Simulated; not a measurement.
# InGaTe2: further runs on a relaxed guess, part 3 of 3

The task, for InGaTe2: see whether it has a gap, which orbitals make up the states near it and how charge is shared, tighten the relaxation, compute its phonons and get its elastic tensor.

DFT PBE, scalar-relativistic, plane waves, PAW. The steps go on from the part before.

## (5) Phonons on a q mesh

The input, input.yaml:

```yaml
crystal:
  lattice:
    - [4.3384516515, 0.0, 0.0]
    - [0.0, 4.3384516515, 0.0]
    - [0.0, 0.0, 6.1167173712]
  atoms:
    - { symbol: In, position: [0.0, 0.0, 0.0] }
    - { symbol: Ga, position: [0.5, 0.5, 0.5] }
    - { symbol: Te, position: [0.5, 0.5, 0.0] }
    - { symbol: Te, position: [0.0, 0.0, 0.5] }
basis:
  ecutwfc: 420
kpoints:
  mp_grid: { grid: [10, 10, 8] }
hamiltonian:
  xc: pbe
scf:
  occupations: { method: fermi_dirac, width: 0.15 }
output:
  eigenvalues: true
phonons:
  method: dfpt
  eigenvectors: true
  qmesh: [2, 2, 1]
  temperatures: { t_max: 1000, t_step: 100 }
  qpath:
    path:
      - [[0.0, 0.0, 0.0], [0.0, 0.5, 0.0], [0.5, 0.5, 0.0], [0.0, 0.0, 0.0], [0.0, 0.0, 0.5], [0.0, 0.5, 0.5], [0.5, 0.5, 0.5], [0.0, 0.0, 0.5]]
      - [[0.0, 0.5, 0.0], [0.0, 0.5, 0.5]]
      - [[0.5, 0.5, 0.0], [0.5, 0.5, 0.5]]
    npoints: 8
```

Started as:

```console
> dft run input.yaml --threads 1 --pin off --max-ram 3072MiB --backend cpu --events-out ev --progress --plain --runs-dir out
```

Output, shortened:

```text
Warning: RAYON_NUM_THREADS=1 ignored (pool sized by the plan → 1); use --threads N
band count auto-derived: 36 (N_el = 58.0; filled up to band 29; 35 by the electrons, moments and atoms)
[...]
Pseudopotentials: kind: paw
Pseudopotential: In, paw, valence charge 13, recommended cutoff 420 eV (normal), In.paw
Pseudopotential: Ga, paw, valence charge 13, recommended cutoff 420 eV (normal), Ga.paw
[...]
  sum rule: each row above includes the acoustic sum rule's correction from the zone centre's row sums; it moved no ω² by more than (0.46 cm⁻¹)²
  mesh force constants: q→R imaginary residual 2.81e-46; ASR residual 1.003e-4 → 0.000e0 eV/Å²; symmetrization residual 8.882e-16 eV/Å²
  interpolated dispersion: 75 rows × 12 modes
  density of states and harmonic sums: on the 14×14×10 q-mesh, interpolated from the force constants of a 2×2×1 supercell (no non-analytic term)
  largest difference from the sums on the solved wave vectors: F 1.33e-1 eV, S 1.97e-4 and C_V 6.45e-5 eV/K
[...]
```

Wall time 17 min (1 thread of Intel Xeon Gold 6455B (Sapphire Rapids), shared host); peak memory 2.1 GiB.

From phbands.tsv, interpolated from the 2×2×1 mesh, the frequencies at the labelled points (cm⁻¹; i: imaginary):

```
point                             frequencies
    X  40 48 74 74 75 76 86 92 96 109 110 111
    M  28 33 33 38 45 45 72 74 74 109 120 120
    Z   22 22 27 27 50 54 54 60 76 94 100 100
    R   62 64 69 75 75 76 86 94 94 95 107 110
    A   38 38 41 41 54 60 67 78 78 91 118 118
```

Phonon density of states in bins of 4 cm⁻¹:

bin centre (cm⁻¹), share of modes (%) and a bar:
```
        2        0.0 
        6        0.0 
       10        0.0 
       14        0.1 
       18        0.2 #
       22        0.3 #
       26        0.4 #
       30        0.7 ###
       34        1.5 #####
       38        2.1 #######
       42        3.1 ###########
       46        5.2 ##################
       50        5.4 ##################
       54        5.7 ###################
       58        5.3 ##################
       62        6.3 #####################
       66        7.4 #########################
       70        8.8 ##############################
       74        7.2 #########################
       78        5.7 ####################
       82        3.1 ###########
       86        2.1 #######
       90        1.9 ######
       94        3.8 #############
       98        4.9 #################
      102        3.3 ###########
      106        3.8 #############
      110        5.1 #################
      114        3.9 #############
      118        2.7 #########
      122        0.0
```

Harmonic thermodynamics from phthermo.tsv, per atom:

| T (K) | F_vib (meV) | S (k_B) | C_V (k_B) |
| --- | --- | --- | --- |
| 0 | 13.8 | 0.00 | 0.00 |
| 100 | 1.5 | 3.13 | 2.71 |
| 200 | -34.7 | 5.09 | 2.92 |
| 300 | -84.1 | 6.29 | 2.97 |
| 400 | -142.2 | 7.14 | 2.98 |
| 500 | -206.7 | 7.81 | 2.99 |
| 600 | -276.4 | 8.35 | 2.99 |
| 700 | -350.5 | 8.82 | 2.99 |
| 800 | -428.2 | 9.22 | 2.99 |
| 900 | -509.1 | 9.57 | 3.00 |
| 1000 | -593.0 | 9.88 | 3.00 |

## (6) Strained cells: the elastic tensor

The input, input.yaml:

```yaml
crystal:
  lattice:
    - [4.3384516515, 0.0, 0.0]
    - [0.0, 4.3384516515, 0.0]
    - [0.0, 0.0, 6.1167173712]
  atoms:
    - { symbol: In, position: [0.0, 0.0, 0.0] }
    - { symbol: Ga, position: [0.5, 0.5, 0.5] }
    - { symbol: Te, position: [0.5, 0.5, 0.0] }
    - { symbol: Te, position: [0.0, 0.0, 0.5] }
basis:
  ecutwfc: 420
kpoints:
  mp_grid: { grid: [10, 10, 8] }
hamiltonian:
  xc: pbe
scf:
  occupations: { method: fermi_dirac, width: 0.15 }
output:
  forces: true
  stress: true
  eigenvalues: true
elastic:
  mode: relaxed_ion
  amplitude: 0.005
  stencil: two_point
```

Started as:

```console
> dft run input.yaml --threads 1 --pin off --max-ram 3072MiB --backend cpu --events-out ev --progress --plain --runs-dir out
```

Output:

```text
Warning: RAYON_NUM_THREADS=1 ignored (pool sized by the plan → 1); use --threads N
band count auto-derived: 38 (N_el = 58.0; filled up to band 29; 35 by the electrons, moments and atoms)
[... 10 set-up lines as earlier in the session ...]
Crystal: 4 atoms, lattice volume = 115.130 Å³
Basis set: ecut = 420 eV, 2261 PW (Γ), exchange–correlation on 60×60×90 points (8 copies of the dense FFT grid, shifted against one another)
Bands: 38, of which v1, the nominal top of the filled ones, is band 29 counted from 1 (28 counted from 0)
[... 2 set-up lines as earlier in the session ...]
k-points: 105 of 800
[... 10 set-up lines as earlier in the session ...]
SCF iter   1: F=—  HF=-23341.813252 eV  |F-HF|=—  |Δ(HF+E_count)|=         —  Δρ=1.39e-3  dr2=4.35e-3  ethr=1.77e-3  ⟨swp⟩=7.4  Hψ=17359  notcnv=0  defer=62
preconditioner: auto → LDOS  [metal: Δε(μ)=0.015 eV  Ē_g=14.405 eV  σ=0.150 eV  W_gap=0.03  n_scr=28 (ndim 8)  ℏωp=21.3 eV  f_vac=0.010  D(μ)=1.75/eV (n_scr^D=6)  β→1.0]
SCF iter   2: F=—  HF=-23341.810230 eV  |F-HF|=—  |Δ(HF+E_count)|=   3.02e-3  Δρ=8.40e-4  dr2=6.42e-4  ethr=7.50e-6  ⟨swp⟩=2.3  Hψ=7784  notcnv=0  defer=42
preconditioner: auto → Kerker (q_TF=auto, 2.434 Å⁻¹)  [metal: Δε(μ)=0.025 eV  Ē_g=14.391 eV  σ=0.150 eV  W_gap=0.04  n_scr=28 (ndim 8)  ℏωp=21.3 eV  f_vac=0.009  D(μ)=1.74/eV (n_scr^D=6)  β→0.5]
SCF iter   3: F=—  HF=-23341.809966 eV  |F-HF|=—  |Δ(HF+E_count)|=   2.64e-4  Δρ=1.64e-4  dr2=5.41e-5  ethr=1.11e-6  ⟨swp⟩=2.3  Hψ=6602  notcnv=0  defer=42
SCF iter   4: F=—  HF=-23341.809910 eV  |F-HF|=—  |Δ(HF+E_count)|=   5.58e-5  Δρ=6.42e-5  dr2=9.82e-6  ethr=9.33e-8  ⟨swp⟩=1.9  Hψ=4411  notcnv=0  defer=42
SCF iter   5: F=—  HF=-23341.809907 eV  |F-HF|=—  |Δ(HF+E_count)|=   2.39e-6  Δρ=2.22e-5  dr2=7.15e-7  ethr=1.69e-8  ⟨swp⟩=2.3  Hψ=5332  notcnv=0  defer=42
SCF iter   6: F=—  HF=-23341.809908 eV  |F-HF|=—  |Δ(HF+E_count)|=   1.04e-6  Δρ=1.09e-5  dr2=1.37e-7  ethr=1.23e-9  ⟨swp⟩=2.0  Hψ=5882  notcnv=0  defer=42
SCF iter   7: F=—  HF=-23341.809908 eV  |F-HF|=—  |Δ(HF+E_count)|=   4.62e-8  Δρ=3.81e-6  dr2=2.80e-8  ethr=2.36e-10  ⟨swp⟩=2.0  Hψ=5859  notcnv=0  defer=42
SCF iter   8: F=—  HF=-23341.809908 eV  |F-HF|=—  |Δ(HF+E_count)|=   6.08e-9  Δρ=1.52e-6  dr2=4.51e-9  ethr=4.83e-11  ⟨swp⟩=2.0  Hψ=5791  notcnv=0  defer=42
SCF iter   9: F=—  HF=-23341.809908 eV  |F-HF|=—  |Δ(HF+E_count)|=   1.50e-9  Δρ=3.73e-7  dr2=2.98e-10  ethr=7.78e-12  ⟨swp⟩=2.0  Hψ=5623  notcnv=0  defer=42
SCF iter  10: F=—  HF=-23341.809908 eV  |F-HF|=—  |Δ(HF+E_count)|=  3.64e-12  Δρ=5.57e-8  dr2=6.58e-12  ethr=5.14e-13 (applied; sched 1.00e-12)  ⟨swp⟩=2.0  Hψ=5837  notcnv=0  defer=50
[... 3 lines left out ...]
SCF 1 converged in 13 iterations: F = -23341.809908 eV  dr2 = 3.21e-14
Crystal: 4 atoms, lattice volume = 114.554 Å³
Basis set: ecut = 420 eV, 2245 PW (Γ), exchange–correlation on 60×60×90 points (8 copies of the dense FFT grid, shifted against one another)
Symmetry: 8 space group operations
k-points: 180 of 800
[... 2 set-up lines as earlier in the session ...]
[... 2 lines left out ...]
preconditioner: auto → Kerker (q_TF=auto, 2.436 Å⁻¹)  [metal: Δε(μ)=0.028 eV  Ē_g=14.419 eV  σ=0.150 eV  W_gap=0.05  n_scr=28 (ndim 8)  ℏωp=21.4 eV  f_vac=0.008  D(μ)=1.74/eV (n_scr^D=6)]
[... 10 lines left out ...]
SCF 2 converged in 11 iterations: F = -23341.809333 eV  dr2 = 7.70e-14
Crystal: 4 atoms, lattice volume = 115.705 Å³
Basis set: ecut = 420 eV, 2281 PW (Γ), exchange–correlation on 60×60×90 points (8 copies of the dense FFT grid, shifted against one another)
[... 2 lines left out ...]
preconditioner: auto → Kerker (q_TF=auto, 2.432 Å⁻¹)  [metal: Δε(μ)=0.005 eV  Ē_g=14.379 eV  σ=0.150 eV  W_gap=0.01  n_scr=28 (ndim 8)  ℏωp=21.3 eV  f_vac=0.009  D(μ)=1.75/eV (n_scr^D=6)]
[... 7 lines left out ...]
SCF 3 converged in 8 iterations: F = -23341.809356 eV  dr2 = 7.36e-14
Basis set: ecut = 420 eV, 2253 PW (Γ), exchange–correlation on 60×60×90 points (8 copies of the dense FFT grid, shifted against one another)
[... 2 lines left out ...]
preconditioner: auto → Kerker (q_TF=auto, 2.436 Å⁻¹)  [metal: Δε(μ)=0.020 eV  Ē_g=14.420 eV  σ=0.150 eV  W_gap=0.03  n_scr=28 (ndim 8)  ℏωp=21.4 eV  f_vac=0.008  D(μ)=1.72/eV (n_scr^D=6)]
[... 10 lines left out ...]
SCF 4 converged in 11 iterations: F = -23341.809251 eV  dr2 = 3.64e-14
Basis set: ecut = 420 eV, 2277 PW (Γ), exchange–correlation on 60×60×90 points (8 copies of the dense FFT grid, shifted against one another)
[... 2 lines left out ...]
preconditioner: auto → Kerker (q_TF=auto, 2.432 Å⁻¹)  [metal: Δε(μ)=0.012 eV  Ē_g=14.380 eV  σ=0.150 eV  W_gap=0.02  n_scr=28 (ndim 8)  ℏωp=21.3 eV  f_vac=0.009  D(μ)=1.76/eV (n_scr^D=6)]
[... 8 lines left out ...]
SCF 5 converged in 9 iterations: F = -23341.809292 eV  dr2 = 3.88e-14
Crystal: 4 atoms, lattice volume = 115.129 Å³
Basis set: ecut = 420 eV, 2269 PW (Γ), exchange–correlation on 60×60×90 points (8 copies of the dense FFT grid, shifted against one another)
Symmetry: 4 space group operations
k-points: 252 of 800
[... 2 lines left out ...]
preconditioner: auto → Kerker (q_TF=auto, 2.434 Å⁻¹)  [metal: Δε(μ)=0.014 eV  Ē_g=14.399 eV  σ=0.150 eV  W_gap=0.02  n_scr=28 (ndim 8)  ℏωp=21.3 eV  f_vac=0.009  D(μ)=1.74/eV (n_scr^D=6)]
[... 9 lines left out ...]
SCF 6 converged in 10 iterations: F = -23341.809776 eV  dr2 = 5.21e-15
[... 9 lines left out ...]
SCF 7 converged in 8 iterations: F = -23341.809776 eV  dr2 = 1.29e-14
k-points: 155 of 800
[... 2 lines left out ...]
preconditioner: auto → Kerker (q_TF=auto, 2.434 Å⁻¹)  [metal: Δε(μ)=0.013 eV  Ē_g=14.398 eV  σ=0.150 eV  W_gap=0.02  n_scr=28 (ndim 8)  ℏωp=21.3 eV  f_vac=0.009  D(μ)=1.74/eV (n_scr^D=6)]
[... 9 lines left out ...]
SCF 8 converged in 10 iterations: F = -23341.809723 eV  dr2 = 2.77e-15
iter 1 solved again at ethr=7.66e-10 eV; its pass at ethr=3.10e-3 eV (dr2=4.44e-7 eV) is discarded
SCF iter   1: F=—  HF=-23341.809467 eV  |F-HF|=—  |Δ(HF+E_count)|=         —  Δρ=1.27e-4  dr2=4.44e-7  ethr=7.66e-10  ⟨swp⟩=2.1  Hψ=26373  notcnv=0  defer=53
SCF iter   2: F=—  HF=-23341.809645 eV  |F-HF|=—  |Δ(HF+E_count)|=   1.78e-4  Δρ=6.42e-5  dr2=1.15e-7  ethr=7.65e-10  ⟨swp⟩=2.0  Hψ=6685  notcnv=0  defer=53
SCF iter   3: F=—  HF=-23341.809723 eV  |F-HF|=—  |Δ(HF+E_count)|=   7.75e-5  Δρ=7.00e-7  dr2=8.66e-10  ethr=1.98e-10  ⟨swp⟩=2.0  Hψ=6677  notcnv=0  defer=53
SCF iter   4: F=—  HF=-23341.809723 eV  |F-HF|=—  |Δ(HF+E_count)|=  7.24e-10  Δρ=3.80e-7  dr2=1.42e-10  ethr=1.49e-12  ⟨swp⟩=2.1  Hψ=8762  notcnv=0  defer=53
SCF iter   5: F=—  HF=-23341.809723 eV  |F-HF|=—  |Δ(HF+E_count)|=   1.19e-9  Δρ=1.77e-7  dr2=4.29e-11  ethr=2.45e-13 (applied; sched 1.00e-12)  ⟨swp⟩=2.0  Hψ=8636  notcnv=0  defer=131
SCF iter   6: F=—  HF=-23341.809723 eV  |F-HF|=—  |Δ(HF+E_count)|=  1.82e-11  Δρ=6.08e-8  dr2=7.69e-12  ethr=7.39e-14 (applied; sched 1.00e-12)  ⟨swp⟩=2.0  Hψ=8679  notcnv=0  defer=139
SCF iter   7: F=—  HF=-23341.809723 eV  |F-HF|=—  |Δ(HF+E_count)|=    0.00e0  Δρ=2.79e-8  dr2=1.62e-12  ethr=1.33e-14 (applied; sched 1.00e-12)  ⟨swp⟩=2.0  Hψ=6855  notcnv=0  defer=143
SCF iter   8: F=—  HF=-23341.809723 eV  |F-HF|=—  |Δ(HF+E_count)|=    0.00e0  Δρ=7.65e-9  dr2=1.03e-13  ethr=2.79e-15 (applied; sched 1.00e-12)  ⟨swp⟩=2.0  Hψ=7186  notcnv=0  defer=143
SCF iter   9: F=-23341.809723 eV  HF=-23341.809723 eV  |F-HF|=7.28e-12  |Δ(HF+E_count)|=  7.28e-12  Δρ=2.23e-9  dr2=7.67e-15  ethr=1.00e-12  ⟨swp⟩=4.0  Hψ=18514  notcnv=0
SCF 9 converged in 9 iterations: F = -23341.809723 eV  dr2 = 7.67e-15
SCF converged after 13 iterations
Free energy (F): -23341.809908 eV
Harris-Foulkes:  -23341.809908 eV  (|F-HF|=3.64e-12)
Internal energy: -23341.683475 eV  (E = F + TS)
E sigma→0 (E₀):  -23341.746692 eV
Entropy (-TS):   -0.126433 eV (-31.608 meV/atom)
Fermi energy:    8.904304 eV
--- Per-component energies (eV) ---
  E_band       = -602.276728
  E_kinetic    = 715.802658
  E_local      = -5518.797992  (includes V_loc(G=0)·N_el)
  E_nonlocal   = 169.051226
  E_hartree    = 2932.057212
  E_xc         = -532.483573
  E_vxc        = -364.509358  (∫ρ·V_xc dr)
  E_paw        = -15464.462264  (= ΣΔE_a)
  E_vpaw       = -1467.937241  (= ΣTr[D̂ρ^β])
  E_aug_tail   = -0.000440  (compensation charges beyond the density's cutoff)
  E_ewald      = -5642.850302
  E_smearing   = -0.126433  (= −TS)
  E_closure    = 0.000000  (closes the sum)
  Σ components = -23341.809908   (vs F -23341.809908, Δ=0.00e0)
--- Forces (eV/Å), atoms counted from 1 ---
  atom   1  In    -0.00000000    -0.00000000     0.00000000
  atom   2  Ga     0.00000000    -0.00000000     0.00000000
  atom   3  Te     0.00000000     0.00000000     0.00000000
  atom   4  Te    -0.00000000     0.00000000     0.00000000
  max |Σ_I F_I| component: 2.52e-29 eV/Å
--- Stress (GPa, compression-positive) ---
        0.000353       0.000000       0.000000
        0.000000       0.000353       0.000000
        0.000000       0.000000       0.000050
  P = ⅓ Tr σ = 0.0003 GPa (0.003 kbar)
--- Band table (eV; the first three rows and the last of 105) ---
  k-point 0: bands = ["-27.9669", "-27.9639", "-27.9395", "-27.9395", "-27.9342", "-27.8519", "-27.8394", "-27.8394", "-27.8140", "-27.8131", "-5.9050", "-5.8114", "-5.8073", "-5.8041", "-5.8041", "-5.7995", "-5.7572", "-5.7530", "-5.7128", "-5.7128", "-3.4207", "-1.6934", "3.9802", "4.6815", "5.9502", "5.9502", "6.6437", "7.6166", "7.6572", "7.6572", "11.9691", "14.1195", "14.1195", "14.1926", "14.7591", "14.7591", "14.7837", "15.8607"]
  k-point 1: bands = ["-27.9669", "-27.9639", "-27.9395", "-27.9395", "-27.9342", "-27.8518", "-27.8394", "-27.8394", "-27.8140", "-27.8131", "-5.8991", "-5.8113", "-5.8072", "-5.8040", "-5.8040", "-5.8012", "-5.7573", "-5.7530", "-5.7132", "-5.7132", "-3.3764", "-1.7909", "3.8670", "5.0470", "5.9993", "5.9993", "6.1371", "7.5737", "7.5737", "8.2536", "12.0240", "13.3973", "14.0470", "14.0470", "14.4680", "15.0687", "15.0687", "15.7462"]
  k-point 2: bands = ["-27.9669", "-27.9639", "-27.9395", "-27.9395", "-27.9342", "-27.8518", "-27.8394", "-27.8394", "-27.8140", "-27.8131", "-5.8832", "-5.8111", "-5.8074", "-5.8071", "-5.8036", "-5.8036", "-5.7575", "-5.7532", "-5.7143", "-5.7143", "-3.2445", "-2.0460", "3.8167", "5.2821", "6.0280", "6.1417", "6.1417", "7.3512", "7.3512", "9.1813", "12.1164", "12.1886", "13.8902", "14.0449", "14.0449", "15.3234", "15.3234", "15.5832"]
  k-point 104: bands = ["-27.9675", "-27.9619", "-27.9398", "-27.9398", "-27.9334", "-27.8509", "-27.8397", "-27.8397", "-27.8138", "-27.8121", "-5.9060", "-5.8543", "-5.8223", "-5.8059", "-5.8059", "-5.7916", "-5.7701", "-5.7255", "-5.7255", "-5.7008", "-1.7106", "-1.6913", "3.2951", "3.5663", "4.6141", "4.6141", "4.9913", "4.9913", "9.0571", "9.6121", "11.4354", "11.7757", "14.5827", "14.5827", "14.7516", "14.7516", "16.5664", "16.5664"]
--- Elastic constants: 4 strain directions × 2 members + reference (group order 16) ---
  dense FFT box of the reference and of every strained cell: 30×30×45
  strains applied: 11, 33, 23, 12; error gains: componentwise 1.00 (the most a stress slope's error grows in a printed constant), spectral 1.41 (1 for all six strains in a standard setting)
  C = ∂σ_k/∂η_j (tension-positive GPa; Voigt order 11 22 33 23 13 12):
        62.445     34.560     27.086      0.000      0.000     -0.000
        34.560     62.445     27.086      0.000      0.000     -0.000
        27.092     27.092     70.887      0.000      0.000     -0.000
         0.000      0.000      0.000     14.607      0.000      0.000
         0.000      0.000      0.000      0.000     14.607      0.000
        -0.000     -0.000      0.000      0.000      0.000     20.537
  reference stress σ⁰ (GPa):     -0.000     -0.000     -0.000     -0.000     -0.000     -0.000
  C* (energy form; C + prestress term) asymmetry max|C*_kj − C*_jk| = 6.293e-3 GPa — a small one proves nothing (zero by symmetry where the batch's group is 432, −43m or m−3m); a large one is finite-difference/SCF noise where every solve meets its electron count
  moduli (Voigt/Reuss/Hill, GPa): K = 41.47/41.47/41.47   G = 17.09/16.48/16.78   E = 44.37   ν = 0.322
  mechanically stable: yes (min eigenvalue of sym C = 14.61 GPa)
  strain η (Voigt 11):  stress-route row diagonal C_11 = 62.45 GPa, energy-path curvature d²(F+E_count+ΔE)/dδ²/Ω₀ = 62.42 GPa
         δ    σ_11 (GPa)             F (eV)   n_scf  n_hpsi   n_pw
    -5.000e-3      -0.3186      -23341.8093333      11  141925   2258   relax 0 steps, max|allowed force component| 6.36e-30 eV/Å
     5.000e-3       0.3059      -23341.8093563       8  117062   2308   relax 0 steps, max|allowed force component| 6.51e-30 eV/Å
  strain η (Voigt 33):  stress-route row diagonal C_33 = 70.89 GPa, energy-path curvature d²(F+E_count+ΔE)/dδ²/Ω₀ = 70.85 GPa
         δ    σ_33 (GPa)             F (eV)   n_scf  n_hpsi   n_pw
    -5.000e-3      -0.3692      -23341.8092505      11   84503   2265   relax 0 steps, max|allowed force component| 3.39e-29 eV/Å
     5.000e-3       0.3397      -23341.8092924       9   71728   2316   relax 0 steps, max|allowed force component| 1.11e-29 eV/Å
  strain η (Voigt 23):  stress-route row diagonal C_44 = 14.61 GPa, energy-path curvature d²(F+E_count+ΔE)/dδ²/Ω₀ = 14.60 GPa
         δ    σ_23 (GPa)             F (eV)   n_scf  n_hpsi   n_pw
    -5.000e-3      -0.0730      -23341.8097761      10  187641   2284   relax 0 steps, max|allowed force component| 7.84e-29 eV/Å
     5.000e-3       0.0730      -23341.8097761       8  151082   2284   relax 0 steps, max|allowed force component| 7.83e-29 eV/Å
  strain η (Voigt 12):  stress-route row diagonal C_66 = 20.54 GPa, energy-path curvature d²(F+E_count+ΔE)/dδ²/Ω₀ = 20.52 GPa
         δ    σ_12 (GPa)             F (eV)   n_scf  n_hpsi   n_pw
    -5.000e-3      -0.1027      -23341.8097227      10  113021   2273   relax 0 steps, max|allowed force component| 6.31e-29 eV/Å
     5.000e-3       0.1027      -23341.8097227       9  101961   2273   relax 0 steps, max|allowed force component| 9.47e-29 eV/Å
```

Run time: 3.2 min. Hardware: 1 thread of Intel Xeon Gold 6455B (Sapphire Rapids), shared host; peak memory 1.1 GiB.

Derived from the tensor and the density, 6.342 g/cm³, with v_l = √((B+4G/3)/ρ), v_t = √(G/ρ), v_m = [(2/v_t³+1/v_l³)/3]^(−1/3) and Θ = (ħ/k_B)·v_m·(6π²n/V)^(1/3):

| quantity | value |
| --- | --- |
| bulk modulus B | 41.5 GPa |
| shear modulus G | 16.8 GPa |
| B/G | 2.47 |
| universal anisotropy index | 0.18 |
| sound speeds v_l, v_t | 3173, 1627 m/s |
| Debye temperature Θ | 177 K |

Young's modulus by Cartesian direction:

| direction | E (GPa) |
| --- | --- |
| (1, 0, 0) | 41 |
| (0, 1, 0) | 41 |
| (0, 0, 1) | 56 |
| (1, 1, 0) | 53 |
| (1, 0, 1) | 40 |
| (0, 1, 1) | 40 |
| (1, 1, 1) | 43 |

## (7) Summary of results

What follows sums up all 3 parts.

| quantity | value |
| --- | --- |
| gap | none (metal) |
| states at the Fermi level | 1.84 per eV per cell |
| Bader charges | In +0.63, Ga +0.45, Te -0.55 to -0.53 e |
| highest frequency on the q mesh | 120 cm⁻¹ |
| zero-point energy | 13.8 meV/atom |
| S and C_V at 300 K | 6.29 and 2.97 k_B/atom |
| C11, C12, C44 (relaxed-ion) | 62, 35, 15 GPa |
| C33, C13, C66 (relaxed-ion) | 71, 27, 21 GPa |
| B, G, E (Hill) (relaxed-ion) | 41, 17, 44 GPa |
| Poisson ratio (relaxed-ion) | 0.32 |
| Debye temperature | 177 K |

In words: It comes out metallic. Of the projected weight within 0.25 eV of the Fermi level, the largest part is Te 5p (47 %) and Ga 4s (20 %). Bader charges go up to 0.6 e. On the 2×2×1 q mesh all modes are real. The q mesh is coarse, so values between its points are rough. At 300 K the heat capacity has reached 99 % of the Dulong–Petit value, so most modes are already excited. It is stable against strain: the least eigenvalue of C is 15 GPa. By Pugh's rule of thumb B/G = 2.47 (over 1.75) points to a ductile solid; Young's modulus ranges from about 39 to 56 GPa with direction. These runs have no spin-orbit coupling; with Te it would split and shift bands. For a metal these values are sensitive to the k mesh.
